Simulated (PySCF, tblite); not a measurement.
# C4H6O2P−: protonation, NMR shifts, part 2 of 3

tblite 0.8.0 and PySCF 2.14.0. Atoms count from 0. The steps go on from the part before.

## 9. Single point (C4H7O2P, C[P@@]1(=O)CC=CO1): wB97X-D3(BJ)/ma-def2-SVP

Geometry: PBE0-D3(BJ)/def2-SVP.

What the job is given:

```
{"job": {"kind": "sp", "xc": "wB97X", "basis": "ma-def2-SVP", "d3": "d3bj", "grid": 2}, "charge": 0, "multiplicity": 1}
C      1.734600     0.861668    -0.397106
C      1.799638    -0.434005    -0.727141
C      0.679175    -1.250739    -0.151248
P     -0.296898    -0.009716     0.791807
C     -1.800653     0.389919    -0.115418
O      0.692297     1.280490     0.372959
O     -0.474361    -0.221020     2.246882
H      2.435942     1.651698    -0.670916
H      1.019679    -2.021782     0.560086
H      0.056594    -1.750505    -0.911750
H     -2.516791    -0.437785    -0.012722
H     -2.238148     1.291633     0.336268
H     -1.585179     0.575704    -1.176523
H      2.608688    -0.857723    -1.322152
```

The log of the run:

```text
coarse grid: 12480 points
cycle   1  E = -647.9785378419  dE =  1.534e+00  |g| = 9.495e-01  |ddm| = 4.747e+00
cycle   2  E = -647.8577149895  dE =  1.208e-01  |g| = 1.283e+00  |ddm| = 3.226e+00
cycle   3  E = -648.1701345539  dE = -3.124e-01  |g| = 1.074e-01  |ddm| = 1.887e+00
cycle   4  E = -648.1719485651  dE = -1.814e-03  |g| = 6.236e-02  |ddm| = 1.875e-01
cycle   5  E = -648.1726703939  dE = -7.218e-04  |g| = 1.099e-02  |ddm| = 8.050e-02
cycle   6  E = -648.1726961536  dE = -2.576e-05  |g| = 4.765e-03  |ddm| = 2.916e-02
cycle   7  E = -648.1727018295  dE = -5.676e-06  |g| = 8.997e-04  |ddm| = 8.933e-03
final grid: 116784 points
cycle   8  E = -648.2706026758  dE = -1.977e-05  |g| = 7.043e-03  |ddm| = 6.020e-02
cycle   9  E = -648.2705984305  dE =  4.245e-06  |g| = 8.703e-03  |ddm| = 1.718e-02
cycle  10  E = -648.2706123835  dE = -1.395e-05  |g| = 3.700e-04  |ddm| = 1.016e-02
cycle  11  E = -648.2706124083  dE = -2.475e-08  |g| = 2.168e-04  |ddm| = 7.656e-04
cycle  12  E = -648.2706124174  dE = -9.125e-09  |g| = 7.219e-05  |ddm| = 3.529e-04
converged SCF energy = -648.2706124174
```

Wall time 6.4 s (1 thread of Intel Xeon 6975P-C, shared host); peak memory 0.64 GiB.

## 10. Single point (C₄H₆O₂P−): wB97X-D3(BJ)/ma-def2-SVP in dichloromethane

Geometry: PBE0-D3(BJ)/def2-SVP.

What the job is given:

```
{"job": {"kind": "sp", "xc": "wB97X", "basis": "ma-def2-SVP", "d3": "d3bj", "grid": 2, "solvent": "dichloromethane"}, "charge": -1, "multiplicity": 1}
C      2.066508     0.622499    -1.626839
C      1.525676    -0.096584    -0.808263
C      0.841236    -0.932481     0.148169
P     -0.502633    -0.110406     1.212858
C     -1.654137     0.536426    -0.076278
O      0.127489     1.057583     1.925581
O     -1.163290    -1.269450     1.919535
H      2.539269     1.281149    -2.327969
H      1.544168    -1.316988     0.905772
H      0.377972    -1.803658    -0.342744
H     -2.089275    -0.281840    -0.670657
H     -2.467018     1.057260     0.453621
H     -1.144848     1.254857    -0.736038
```

The log of the run:

```text
final grid: 111408 points
cycle   1  E = -647.7767747545  dE = -3.671e-03  |g| = 4.409e-02  |ddm| = 9.785e-01
cycle   2  E = -647.7770644401  dE = -2.897e-04  |g| = 4.136e-02  |ddm| = 2.122e-01
cycle   3  E = -647.7774245427  dE = -3.601e-04  |g| = 7.476e-03  |ddm| = 5.847e-02
cycle   4  E = -647.7774558544  dE = -3.131e-05  |g| = 2.044e-03  |ddm| = 4.429e-02
cycle   5  E = -647.7774579569  dE = -2.103e-06  |g| = 6.738e-04  |ddm| = 1.036e-02
cycle   6  E = -647.7774581035  dE = -1.465e-07  |g| = 3.666e-04  |ddm| = 3.015e-03
cycle   7  E = -647.7774581463  dE = -4.283e-08  |g| = 8.380e-05  |ddm| = 1.618e-03
cycle   8  E = -647.7774581521  dE = -5.847e-09  |g| = 3.138e-05  |ddm| = 6.722e-04
converged SCF energy = -647.7774581521
```

Wall time 6.6 s (1 thread of Intel Xeon 6975P-C, shared host); peak memory 0.73 GiB.

## 11. Single point (C₄H₇O₂P, C[P@@]1(=O)CC=CO1): wB97X-D3(BJ)/ma-def2-SVP in dichloromethane

Geometry: PBE0-D3(BJ)/def2-SVP.

What the job is given:

```
{"job": {"kind": "sp", "xc": "wB97X", "basis": "ma-def2-SVP", "d3": "d3bj", "grid": 2, "solvent": "dichloromethane"}, "charge": 0, "multiplicity": 1}
C      1.734600     0.861668    -0.397106
C      1.799638    -0.434005    -0.727141
C      0.679175    -1.250739    -0.151248
P     -0.296898    -0.009716     0.791807
C     -1.800653     0.389919    -0.115418
O      0.692297     1.280490     0.372959
O     -0.474361    -0.221020     2.246882
H      2.435942     1.651698    -0.670916
H      1.019679    -2.021782     0.560086
H      0.056594    -1.750505    -0.911750
H     -2.516791    -0.437785    -0.012722
H     -2.238148     1.291633     0.336268
H     -1.585179     0.575704    -1.176523
H      2.608688    -0.857723    -1.322152
```

The log of the run:

```text
final grid: 116784 points
cycle   1  E = -648.2859645390  dE = -1.814e-03  |g| = 4.053e-02  |ddm| = 4.258e-01
cycle   2  E = -648.2860013436  dE = -3.680e-05  |g| = 4.496e-02  |ddm| = 1.063e-01
cycle   3  E = -648.2863829676  dE = -3.816e-04  |g| = 4.928e-03  |ddm| = 4.504e-02
cycle   4  E = -648.2863960974  dE = -1.313e-05  |g| = 2.230e-03  |ddm| = 2.459e-02
cycle   5  E = -648.2863974323  dE = -1.335e-06  |g| = 7.408e-04  |ddm| = 5.229e-03
cycle   6  E = -648.2863975949  dE = -1.626e-07  |g| = 1.373e-04  |ddm| = 1.748e-03
cycle   7  E = -648.2863976041  dE = -9.228e-09  |g| = 5.892e-05  |ddm| = 7.595e-04
converged SCF energy = -648.2863976041
```

Wall time 6.7 s (1 thread of Intel Xeon 6975P-C, shared host); peak memory 0.75 GiB.

## 12. Single point (C₄H₆O₂P−): wB97X-D3(BJ)/ma-def2-SVP in acetone

Geometry: PBE0-D3(BJ)/def2-SVP.

What the job is given:

```
{"job": {"kind": "sp", "xc": "wB97X", "basis": "ma-def2-SVP", "d3": "d3bj", "grid": 2, "solvent": "acetone"}, "charge": -1, "multiplicity": 1}
C      2.066508     0.622499    -1.626839
C      1.525676    -0.096584    -0.808263
C      0.841236    -0.932481     0.148169
P     -0.502633    -0.110406     1.212858
C     -1.654137     0.536426    -0.076278
O      0.127489     1.057583     1.925581
O     -1.163290    -1.269450     1.919535
H      2.539269     1.281149    -2.327969
H      1.544168    -1.316988     0.905772
H      0.377972    -1.803658    -0.342744
H     -2.089275    -0.281840    -0.670657
H     -2.467018     1.057260     0.453621
H     -1.144848     1.254857    -0.736038
```

The log of the run:

```text
final grid: 111408 points
cycle   1  E = -647.7843119891  dE = -4.422e-03  |g| = 4.788e-02  |ddm| = 1.050e+00
cycle   2  E = -647.7846948455  dE = -3.829e-04  |g| = 4.428e-02  |ddm| = 2.360e-01
cycle   3  E = -647.7851103883  dE = -4.155e-04  |g| = 8.517e-03  |ddm| = 6.369e-02
cycle   4  E = -647.7851523690  dE = -4.198e-05  |g| = 2.276e-03  |ddm| = 5.247e-02
cycle   5  E = -647.7851549159  dE = -2.547e-06  |g| = 7.879e-04  |ddm| = 1.137e-02
cycle   6  E = -647.7851551136  dE = -1.977e-07  |g| = 4.065e-04  |ddm| = 3.294e-03
cycle   7  E = -647.7851551682  dE = -5.459e-08  |g| = 8.992e-05  |ddm| = 1.852e-03
cycle   8  E = -647.7851551751  dE = -6.839e-09  |g| = 3.646e-05  |ddm| = 6.961e-04
converged SCF energy = -647.7851551751
```

Run time: 6.7 s. Hardware: 1 thread of Intel Xeon 6975P-C, shared host; peak memory 0.73 GiB.

## 13. Single point (C4H7O2P, C[P@@]1(=O)CC=CO1): wB97X-D3(BJ)/ma-def2-SVP in acetone

Geometry: PBE0-D3(BJ)/def2-SVP.

What the job is given:

```
{"job": {"kind": "sp", "xc": "wB97X", "basis": "ma-def2-SVP", "d3": "d3bj", "grid": 2, "solvent": "acetone"}, "charge": 0, "multiplicity": 1}
C      1.734600     0.861668    -0.397106
C      1.799638    -0.434005    -0.727141
C      0.679175    -1.250739    -0.151248
P     -0.296898    -0.009716     0.791807
C     -1.800653     0.389919    -0.115418
O      0.692297     1.280490     0.372959
O     -0.474361    -0.221020     2.246882
H      2.435942     1.651698    -0.670916
H      1.019679    -2.021782     0.560086
H      0.056594    -1.750505    -0.911750
H     -2.516791    -0.437785    -0.012722
H     -2.238148     1.291633     0.336268
H     -1.585179     0.575704    -1.176523
H      2.608688    -0.857723    -1.322152
```

The log of the run:

```text
final grid: 116784 points
cycle   1  E = -648.2876606474  dE = -2.220e-03  |g| = 4.409e-02  |ddm| = 4.671e-01
cycle   2  E = -648.2877327971  dE = -7.215e-05  |g| = 4.824e-02  |ddm| = 1.199e-01
cycle   3  E = -648.2881740328  dE = -4.412e-04  |g| = 5.708e-03  |ddm| = 4.860e-02
cycle   4  E = -648.2881924043  dE = -1.837e-05  |g| = 2.492e-03  |ddm| = 3.020e-02
cycle   5  E = -648.2881940603  dE = -1.656e-06  |g| = 8.024e-04  |ddm| = 5.747e-03
cycle   6  E = -648.2881942562  dE = -1.959e-07  |g| = 1.559e-04  |ddm| = 1.938e-03
cycle   7  E = -648.2881942685  dE = -1.229e-08  |g| = 6.835e-05  |ddm| = 8.622e-04
cycle   8  E = -648.2881942706  dE = -2.144e-09  |g| = 1.755e-05  |ddm| = 3.060e-04
converged SCF energy = -648.2881942706
```

Wall time 7.3 s (1 thread of Intel Xeon 6975P-C, shared host); peak memory 0.75 GiB.

## 14. Optimising the geometry with GFN2-xTB

This step treats C₄H₇O₂P, `C#CC[P@@](C)(=O)O`.

What the job is given:

```
{"job": {"kind": "relax", "xc": "GFN2-xTB", "basis": "xTB"}, "charge": 0, "multiplicity": 1}
C      2.082800     0.616400    -1.632100
C      1.514900    -0.087900    -0.831300
C      0.858700    -0.940100     0.151400
P     -0.505100    -0.095800     1.192300
C     -1.657400     0.532600    -0.064900
O      0.116500     1.055900     1.916800
O     -1.162900    -1.263600     1.908500
H      2.550700     1.290200    -2.322900
H      1.553200    -1.323800     0.904500
H      0.368600    -1.806300    -0.337400
H     -2.096200    -0.285800    -0.677500
H     -2.475500     1.050500     0.453500
H     -1.156000     1.257200    -0.719400
H      0.454800     1.635000     2.653000
```

The log of the run:

```text
step      E/eV     max force
  0    -619.26392    6.914
  1    -619.54311    4.034
  2    -619.73188    1.143
  3    -619.75964    1.952
  4    -619.82472    1.705
  5    -619.92882    1.381
  6    -620.05247    1.040
  7    -620.14704    0.744
  8    -620.20223    0.554
  9    -620.23172    0.517
 10    -620.25469    1.076
 11    -620.27708    0.636
 12    -620.29652    0.355
 13    -620.30534    0.191
 14    -620.30893    0.167
 15    -620.31564    0.161
 16    -620.31780    0.120
 17    -620.31872    0.072
 18    -620.31941    0.062
 19    -620.32033    0.082
 20    -620.32110    0.083
 21    -620.32178    0.077
 22    -620.32250    0.066
 23    -620.32329    0.052
 24    -620.32389    0.042
 25    -620.32418    0.032
 26    -620.32434    0.030
 27    -620.32452    0.033
 28    -620.32474    0.038
 29    -620.32495    0.035
 30    -620.32511    0.030
 31    -620.32525    0.026
 32    -620.32543    0.024
 33    -620.32562    0.032
 34    -620.32578    0.032
 35    -620.32592    0.034
 36    -620.32608    0.032
 37    -620.32629    0.030
 38    -620.32654    0.034
 39    -620.32677    0.036
 40    -620.32699    0.042
 41    -620.32722    0.036
 42    -620.32746    0.034
 43    -620.32763    0.024
 44    -620.32774    0.025
 45    -620.32782    0.022
 46    -620.32792    0.024
 47    -620.32803    0.022
 48    -620.32809    0.018
 49    -620.32811    0.014
 50    -620.32812    0.008
```

Along the way: (not every step is listed)

| step | energy from step 0 (eV) | largest force (eV/Å) |
| --- | --- | --- |
| 0 | 0.0000 | 6.9138 |
| 1 | -0.2792 | 4.0338 |
| 2 | -0.4680 | 1.1432 |
| 3 | -0.4957 | 1.9519 |
| 4 | -0.5608 | 1.7051 |
| 5 | -0.6649 | 1.3810 |
| 6 | -0.7885 | 1.0398 |
| 7 | -0.8831 | 0.7436 |
| 8 | -0.9383 | 0.5545 |
| 11 | -1.0132 | 0.6356 |
| 14 | -1.0450 | 0.1673 |
| 17 | -1.0548 | 0.0721 |
| 20 | -1.0572 | 0.0833 |
| 23 | -1.0594 | 0.0519 |
| 26 | -1.0604 | 0.0297 |
| 29 | -1.0610 | 0.0349 |
| 32 | -1.0615 | 0.0239 |
| 35 | -1.0620 | 0.0340 |
| 38 | -1.0626 | 0.0342 |
| 41 | -1.0633 | 0.0362 |
| 44 | -1.0638 | 0.0245 |
| 45 | -1.0639 | 0.0218 |
| 46 | -1.0640 | 0.0236 |
| 47 | -1.0641 | 0.0222 |
| 48 | -1.0642 | 0.0178 |
| 49 | -1.0642 | 0.0144 |
| 50 | -1.0642 | 0.0078 |

Distances of close pairs at the start and the end, largest changes first:

| bond | before (Å) | after (Å) | change (Å) |
| --- | --- | --- | --- |
| P3–O5 | 1.496 | 1.614 | +0.118 |
| C2–P3 | 1.912 | 1.846 | -0.067 |
| P3–O6 | 1.520 | 1.469 | -0.051 |
| O5–H13 | 0.996 | 0.959 | -0.037 |
| C4–H10 | 1.112 | 1.086 | -0.026 |
| C0–H7 | 1.072 | 1.049 | -0.024 |
| C1–C2 | 1.457 | 1.439 | -0.018 |
| C2–H9 | 1.109 | 1.093 | -0.016 |

The next job starts from the end point, and lists it.

## 15. Harmonic vibrations with GFN2-xTB

What the job is given:

```
{"job": {"kind": "ir", "xc": "GFN2-xTB", "basis": "xTB"}, "charge": 0, "multiplicity": 1}
C      1.972111     0.670564    -1.562953
C      1.477541    -0.093233    -0.785717
C      0.858206    -0.982389     0.160839
P     -0.467882    -0.124338     1.115623
C     -1.630486     0.554105    -0.118778
O      0.261207     1.193257     1.695783
O     -1.053943    -0.930544     2.194077
H      2.417791     1.331071    -2.244787
H      1.588465    -1.353030     0.885832
H      0.403568    -1.838676    -0.342826
H     -2.057530    -0.262561    -0.693776
H     -2.425174     1.069833     0.414973
H     -1.111232     1.242681    -0.776900
H      0.214524     1.157576     2.652921
```

The log of the run:

```text
mode    cm-1     km/mol
  1      51.0      1.79
  2      97.8      0.32
  3     143.8      1.67
  4     174.1     62.37
  5     213.7      1.00
  6     263.3     42.10
  7     277.6     23.79
  8     295.2      1.96
  9     346.6     35.74
 10     367.4     33.79
 11     413.1     18.80
 12     627.9     40.79
 13     639.8     27.22
 14     691.0     11.80
 15     739.4      6.57
 16     789.8     94.46
 17     809.0    115.30
 18     846.6     91.43
 19     867.6    157.14
 20     897.5    161.70
 21    1007.8     14.58
 22    1073.1      6.48
 23    1179.6      6.73
 24    1262.9    354.20
 25    1313.0     47.81
 26    1393.4      5.83
 27    1422.8      3.24
 28    1430.0      3.03
 29    2294.5     21.91
 30    2936.9      9.89
 31    2952.7     12.08
 32    3020.2      3.67
 33    3032.9      8.16
 34    3051.4      5.65
 35    3400.3      8.84
 36    3579.1     65.09
ZPE 262.596  H(298)-E 290.048  G(298)-E 174.605 kJ/mol  S 387.20 J/(mol K)
```

The strongest bands and the atoms that carry them (share of the mass-weighted mode):

| cm⁻¹ | km/mol | atoms |
| --- | --- | --- |
| 174 | 62.4 | H13 41 %, O5 27 % |
| 790 | 94.5 | O5 43 %, P3 18 %, H10 13 % |
| 809 | 115.3 | P3 26 %, C2 18 %, H8 15 %, H12 13 % |
| 847 | 91.4 | H11 26 %, H12 22 %, C4 17 %, P3 16 % |
| 868 | 157.1 | P3 24 %, H10 20 %, H11 17 %, C4 11 % |
| 898 | 161.7 | H13 63 %, O5 16 % |
| 1263 | 354.2 | O6 52 %, P3 35 % |
| 3579 | 65.1 | H13 94 % |

## 16. Relaxing the molecule at PBE0-D3(BJ)/def2-SVP

This step treats C4H7O2P, `C#CC[P@@](C)(=O)O`.

Settings changed since step 15:

```diff
@@ -1,2 +1,2 @@
-{"job": {"kind": "ir", "xc": "GFN2-xTB", "basis": "xTB"}, "charge": 0, "multiplicity": 1}
+{"job": {"xc": "PBE0", "basis": "def2-SVP", "d3": "d3bj", "grid": 1, "kind": "geom"}, "charge": 0, "multiplicity": 1}
 C      1.972111     0.670564    -1.562953
```

The log of the run:

```text
step   0  E = -647.61413855  max force = 0.021200
step   1  E = -647.61736697  max force = 0.003133
step   2  E = -647.61750202  max force = 0.001367
step   3  E = -647.61755586  max force = 0.001373
step   4  E = -647.61757326  max force = 0.000887
step   5  E = -647.61761139  max force = 0.000525
step   6  E = -647.61770796  max force = 0.001330
step   7  E = -647.61772793  max force = 0.000968
step   8  E = -647.61774010  max force = 0.000189
optimisation converged
```

Wall time 46 s (1 thread of Intel Xeon 6975P-C, shared host); peak memory 0.61 GiB.

Relaxation path:

| step | energy from step 0 (eV) | largest force component (eV/Å) |
| --- | --- | --- |
| 0 | 0.0000 | 1.0901 |
| 1 | -0.0878 | 0.1611 |
| 2 | -0.0915 | 0.0703 |
| 3 | -0.0930 | 0.0706 |
| 4 | -0.0935 | 0.0456 |
| 5 | -0.0945 | 0.0270 |
| 6 | -0.0971 | 0.0684 |
| 7 | -0.0977 | 0.0498 |
| 8 | -0.0980 | 0.0097 |

Close pairs (by a distance rule), those that changed most:

| bond | before (Å) | after (Å) | change (Å) |
| --- | --- | --- | --- |
| P3–C4 | 1.826 | 1.797 | -0.030 |
| C0–H7 | 1.049 | 1.074 | +0.026 |
| P3–O6 | 1.469 | 1.488 | +0.019 |
| P3–O5 | 1.614 | 1.629 | +0.016 |
| C0–C1 | 1.197 | 1.211 | +0.014 |
| C4–H12 | 1.085 | 1.099 | +0.014 |
| C4–H10 | 1.086 | 1.099 | +0.013 |
| C4–H11 | 1.087 | 1.099 | +0.012 |

The next job starts from the end point, and lists it.

| at the end point | value |
| --- | --- |
| point group (found at 0.08 Å tolerance) | C1 |
| rotational constants (GHz, main isotopes) | 3.749, 1.498, 1.449 |
| dipole moment (D) | 2.15 |

## 17. Single point (C4H7O2P, C#CC[P@@](C)(=O)O): wB97X-D3(BJ)/ma-def2-SVP

Geometry: PBE0-D3(BJ)/def2-SVP.

What the job is given:

```
{"job": {"kind": "sp", "xc": "wB97X", "basis": "ma-def2-SVP", "d3": "d3bj", "grid": 2}, "charge": 0, "multiplicity": 1}
C      1.778163     0.755244    -1.810515
C      1.348550    -0.035831    -1.000547
C      0.795559    -0.947470    -0.020464
P     -0.399574    -0.192564     1.152039
C     -1.639559     0.644628     0.157067
O      0.410324     1.064623     1.798858
O     -0.883296    -1.184151     2.149808
H      2.172692     1.451184    -2.527502
H      1.581775    -1.393536     0.612178
H      0.266640    -1.788269    -0.500767
H     -2.182377    -0.098959    -0.443278
H     -2.344728     1.139102     0.839916
H     -1.171911     1.389068    -0.501712
H      0.702459     0.827441     2.689156
```

The log of the run:

```text
coarse grid: 12480 points
cycle   1  E = -647.9276748743  dE =  1.272e+00  |g| = 9.800e-01  |ddm| = 4.977e+00
cycle   2  E = -647.8332963438  dE =  9.438e-02  |g| = 1.253e+00  |ddm| = 2.926e+00
cycle   3  E = -648.1289340071  dE = -2.956e-01  |g| = 1.242e-01  |ddm| = 1.581e+00
cycle   4  E = -648.1314356506  dE = -2.502e-03  |g| = 6.429e-02  |ddm| = 2.183e-01
cycle   5  E = -648.1322351386  dE = -7.995e-04  |g| = 1.008e-02  |ddm| = 8.081e-02
cycle   6  E = -648.1322602391  dE = -2.510e-05  |g| = 2.638e-03  |ddm| = 2.692e-02
cycle   7  E = -648.1322621856  dE = -1.946e-06  |g| = 1.004e-03  |ddm| = 7.003e-03
final grid: 116784 points
cycle   8  E = -648.2300676453  dE = -2.124e-05  |g| = 5.914e-03  |ddm| = 5.488e-02
cycle   9  E = -648.2300658919  dE =  1.753e-06  |g| = 6.939e-03  |ddm| = 1.210e-02
cycle  10  E = -648.2300746820  dE = -8.790e-06  |g| = 5.205e-04  |ddm| = 6.918e-03
cycle  11  E = -648.2300747301  dE = -4.813e-08  |g| = 2.412e-04  |ddm| = 9.169e-04
cycle  12  E = -648.2300747416  dE = -1.149e-08  |g| = 7.437e-05  |ddm| = 3.413e-04
cycle  13  E = -648.2300747429  dE = -1.294e-09  |g| = 1.111e-05  |ddm| = 1.212e-04
converged SCF energy = -648.2300747429
```

Wall time 7.1 s (1 thread of Intel Xeon 6975P-C, shared host); peak memory 0.64 GiB.

## 18. Single point (C4H7O2P, C#CC[P@@](C)(=O)O): wB97X-D3(BJ)/ma-def2-SVP in dichloromethane

Geometry: PBE0-D3(BJ)/def2-SVP.

Settings changed since step 17:

```diff
@@ -1,2 +1,2 @@
-{"job": {"kind": "sp", "xc": "wB97X", "basis": "ma-def2-SVP", "d3": "d3bj", "grid": 2}, "charge": 0, "multiplicity": 1}
+{"job": {"kind": "sp", "xc": "wB97X", "basis": "ma-def2-SVP", "d3": "d3bj", "grid": 2, "solvent": "dichloromethane"}, "charge": 0, "multiplicity": 1}
 C      1.778163     0.755244    -1.810515
```

The log of the run:

```text
final grid: 116784 points
cycle   1  E = -648.2485318868  dE = -1.442e-03  |g| = 3.379e-02  |ddm| = 4.666e-01
cycle   2  E = -648.2485751433  dE = -4.326e-05  |g| = 3.647e-02  |ddm| = 1.135e-01
cycle   3  E = -648.2488238113  dE = -2.487e-04  |g| = 4.673e-03  |ddm| = 4.267e-02
cycle   4  E = -648.2488333587  dE = -9.547e-06  |g| = 1.992e-03  |ddm| = 2.627e-02
cycle   5  E = -648.2488345819  dE = -1.223e-06  |g| = 6.602e-04  |ddm| = 6.757e-03
cycle   6  E = -648.2488346961  dE = -1.142e-07  |g| = 1.274e-04  |ddm| = 1.345e-03
cycle   7  E = -648.2488347045  dE = -8.358e-09  |g| = 4.369e-05  |ddm| = 6.303e-04
converged SCF energy = -648.2488347045
```

Run time: 6.8 s. Hardware: 1 thread of Intel Xeon 6975P-C, shared host; peak memory 0.76 GiB.

## 19. Single point (C4H7O2P, C#CC[P@@](C)(=O)O): wB97X-D3(BJ)/ma-def2-SVP in acetone

Geometry: PBE0-D3(BJ)/def2-SVP.

Settings changed since step 18:

```diff
@@ -1,2 +1,2 @@
-{"job": {"kind": "sp", "xc": "wB97X", "basis": "ma-def2-SVP", "d3": "d3bj", "grid": 2, "solvent": "dichloromethane"}, "charge": 0, "multiplicity": 1}
+{"job": {"kind": "sp", "xc": "wB97X", "basis": "ma-def2-SVP", "d3": "d3bj", "grid": 2, "solvent": "acetone"}, "charge": 0, "multiplicity": 1}
 C      1.778163     0.755244    -1.810515
```

The log of the run:

```text
final grid: 116784 points
cycle   1  E = -648.2505309900  dE = -1.755e-03  |g| = 3.674e-02  |ddm| = 5.094e-01
cycle   2  E = -648.2505973458  dE = -6.636e-05  |g| = 3.916e-02  |ddm| = 1.272e-01
cycle   3  E = -648.2508849246  dE = -2.876e-04  |g| = 5.275e-03  |ddm| = 4.601e-02
cycle   4  E = -648.2508973869  dE = -1.246e-05  |g| = 2.196e-03  |ddm| = 3.051e-02
cycle   5  E = -648.2508988968  dE = -1.510e-06  |g| = 7.310e-04  |ddm| = 7.609e-03
cycle   6  E = -648.2508990364  dE = -1.396e-07  |g| = 1.435e-04  |ddm| = 1.473e-03
cycle   7  E = -648.2508990471  dE = -1.076e-08  |g| = 4.680e-05  |ddm| = 6.980e-04
cycle   8  E = -648.2508990487  dE = -1.625e-09  |g| = 2.014e-05  |ddm| = 2.510e-04
converged SCF energy = -648.2508990487
```

Wall time 7.4 s (1 thread of Intel Xeon 6975P-C, shared host); peak memory 0.76 GiB.

[end of part 2 of 3]
